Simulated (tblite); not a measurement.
# A workflow on C2H7BFNOSi (SMILES N[Si](O)(F)C1BC1), part 2 of 2

tblite 0.8.0. Earlier steps stand in the parts before.

## (5) A short trajectory at GFN2-xTB (coupling 0.002 1/fs, Bussi dynamics, md temperature 300 K, start temperature 300 K) (run 4)

The input, molecule.xyz:

```xyz
14

N      0.472834    -2.293344    -0.006063
Si    -0.471035    -0.863610     0.149070
O     -1.251959    -0.867703     1.571327
F     -1.744543    -0.819764    -0.848979
C      0.618807     0.622440    -0.180772
B      0.336464     1.590763    -1.333792
C      0.018000     2.012457     0.101891
H      1.062646    -2.398916    -0.813756
H      0.030717    -3.172203     0.210092
H     -0.762179    -0.893994     2.387090
H      1.643659     0.480669     0.142167
H      0.392272     1.823805    -2.461915
H     -0.998233     2.031708     0.473254
H      0.639549     2.718392     0.639185
```

The input, xtb_job.py:

```python
import json
import numpy as np
from ase.io import read
from tblite.ase import TBLite
from ase.units import Hartree
from ase.units import Debye
from ase import units
from ase.md.velocitydistribution import MaxwellBoltzmannDistribution, Stationary, ZeroRotation
from ase.md.bussi import Bussi

atoms = read("molecule.xyz")
start = atoms.get_positions()

atoms.calc = TBLite(method="GFN2-xTB", multiplicity=1, verbosity=0)
MaxwellBoltzmannDistribution(atoms, temperature_K=300, rng=np.random.default_rng(952))
Stationary(atoms)
ZeroRotation(atoms)
dyn = Bussi(atoms, timestep=0.25 * units.fs, temperature_K=300, taut=500 * units.fs, rng=np.random.default_rng(952), trajectory="md.traj", logfile="-", loginterval=10)
dyn.run(400)
print(f"Potential energy: {atoms.get_potential_energy() / Hartree:.6f} Eh")
print(f"Dipole: {np.linalg.norm(atoms.get_dipole_moment()) / Debye:.4f} D")
print("Charges:", np.round(atoms.get_charges(), 4))
print("Final positions (angstrom):")
for a in atoms:
    print(f"{a.symbol:<2} {a.x:12.6f} {a.y:12.6f} {a.z:12.6f}")
json.dump(dict(energy=atoms.get_potential_energy(), forces=atoms.get_forces().tolist(), dipole=atoms.get_dipole_moment().tolist(), charges=atoms.get_charges().tolist(),
               symbols=atoms.get_chemical_symbols(), start=start.tolist(), final=atoms.positions.tolist()), open("results.json", "w"))
```

The run is started by

```sh
$ python xtb_job.py
```

Standard output:

```text
Time[ps]      Etot[eV]     Epot[eV]     Ekin[eV]    T[K]
0.0000        -614.4627    -614.9396       0.4769   263.5
0.0025        -614.4700    -614.7875       0.3175   175.5
0.0050        -614.4828    -614.7843       0.3015   166.6
0.0075        -614.4822    -614.6211       0.1389    76.8
0.0100        -614.4809    -614.6558       0.1749    96.7
0.0125        -614.4848    -614.6827       0.1979   109.4
0.0150        -614.4822    -614.7373       0.2550   140.9
0.0175        -614.4899    -614.7760       0.2862   158.1
0.0200        -614.4779    -614.7334       0.2555   141.2
0.0225        -614.4993    -614.7666       0.2673   147.7
0.0250        -614.5034    -614.6955       0.1921   106.1
0.0275        -614.4945    -614.7030       0.2086   115.3
0.0300        -614.4812    -614.6261       0.1449    80.1
0.0325        -614.4766    -614.6599       0.1833   101.3
0.0350        -614.4762    -614.6279       0.1517    83.8
0.0375        -614.4783    -614.7054       0.2271   125.5
0.0400        -614.4712    -614.6890       0.2179   120.4
0.0425        -614.4530    -614.7152       0.2622   144.9
0.0450        -614.4659    -614.6870       0.2210   122.2
0.0475        -614.4715    -614.6678       0.1962   108.4
0.0500        -614.4754    -614.7054       0.2300   127.1
0.0525        -614.4590    -614.6893       0.2303   127.3
0.0550        -614.4688    -614.7413       0.2726   150.6
0.0575        -614.4756    -614.6497       0.1740    96.2
0.0600        -614.4770    -614.7098       0.2327   128.6
0.0625        -614.4804    -614.6772       0.1968   108.7
0.0650        -614.4844    -614.7496       0.2652   146.6
0.0675        -614.4786    -614.7559       0.2774   153.3
0.0700        -614.4845    -614.7375       0.2530   139.8
0.0725        -614.4856    -614.7402       0.2545   140.7
0.0750        -614.4757    -614.6829       0.2071   114.5
0.0775        -614.4706    -614.7410       0.2704   149.4
0.0800        -614.4700    -614.6634       0.1934   106.9
0.0825        -614.4731    -614.7107       0.2376   131.3
0.0850        -614.4428    -614.6876       0.2448   135.3
0.0875        -614.4444    -614.7415       0.2970   164.1
0.0900        -614.4340    -614.7275       0.2935   162.2
0.0925        -614.4248    -614.6853       0.2605   143.9
0.0950        -614.4263    -614.6401       0.2138   118.1
0.0975        -614.4192    -614.6379       0.2186   120.8
0.1000        -614.4116    -614.6962       0.2845   157.2
Potential energy: -22.589668 Eh
Dipole: 2.3657 D
Charges: [-0.423   0.6337 -0.4603 -0.2754 -0.1978  0.233  -0.146   0.1568  0.1557
  0.3212  0.0177 -0.0687  0.0325  0.0205]
Final positions (angstrom):
N      0.502667    -2.278892    -0.024406
Si    -0.504228    -0.865828     0.155873
O     -1.184261    -0.940799     1.623593
F     -1.745441    -0.658403    -0.838683
C      0.608264     0.622806    -0.106984
B      0.428838     1.494446    -1.362636
C     -0.092737     1.940499    -0.013403
H      1.106173    -2.199080    -0.821661
H      0.156297    -3.225254     0.026810
H     -0.857894    -0.997949     2.520365
H      1.580928     0.474928     0.345562
H      0.596221     1.759947    -2.433255
H     -1.097758     1.913773     0.283589
H      0.431685     2.728987     0.500332
```

Wall time 11 s (1 thread of Intel Xeon at 2.50GHz (Skylake/Cascade Lake), shared host); peak memory 0.11 GiB.

Step by step:

```tsv
step	potential energy change (eV)	largest force (eV/Å)	temperature (K)
0	0.0000	0.0026	264
20	0.1553	1.6838	167
40	0.2838	2.6914	97
60	0.2023	1.6452	141
80	0.2062	2.0385	141
100	0.2441	1.9635	106
120	0.3135	1.9006	80
140	0.3117	2.2176	84
160	0.2506	1.4812	120
180	0.2526	2.7172	122
200	0.2342	1.8675	127
220	0.1983	1.1679	151
240	0.2298	2.4914	129
260	0.1900	2.1542	147
280	0.2021	2.1375	140
300	0.2567	1.6409	114
320	0.2762	3.0183	107
340	0.2520	1.9515	135
360	0.2121	1.9605	162
380	0.2996	3.4418	118
400	0.2434	1.3705	157
```

## (6) What came out

What follows sums up all 2 parts.

| quantity | value |
| --- | --- |
| run 1, GFN2-xTB: total energy at the end | -22.59861 Eh |
| run 1, GFN2-xTB: dipole moment | 2.99 D |
| run 2, GFN2-xTB: largest force on an atom | 0.003 eV/Å |
| run 2, GFN2-xTB: lowest harmonic wavenumber | 22 cm⁻¹ |
| run 2, GFN2-xTB: highest harmonic wavenumber | 3702 cm⁻¹ |
| run 2, GFN2-xTB: zero-point energy | 253.5 kJ/mol |
| run 2, GFN2-xTB: ideal-gas entropy at 273.15 K and 101325 Pa (symmetry number 1 as used) | 93.6 cal/(mol K) |
| run 3, GFN2-xTB: HOMO energy | -10.03 eV |
| run 3, GFN2-xTB: LUMO energy | -6.47 eV |
| run 3, GFN2-xTB: HOMO–LUMO gap | 3.56 eV |
| run 3, GFN2-xTB: mean static polarisability | 44.8 bohr³ |
| run 4, GFN2-xTB: potential energy of the last frame | -22.58967 Eh |

**Reading.** The optimisation (run 1, GFN2-xTB) took 194 steps and changed the energy by -1.233 eV. Mulliken charges (run 1, GFN2-xTB) run from -0.46 on O3 to +0.63 on Si2. Mulliken charges (run 2, GFN2-xTB) run from -0.46 on O3 to +0.63 on Si2. The run spans only 100 fs, so it is not equilibrated: the temperature averages 134 K over its second half, against 264 K at the start, as kinetic energy flows into the vibrations of a start near a minimum.
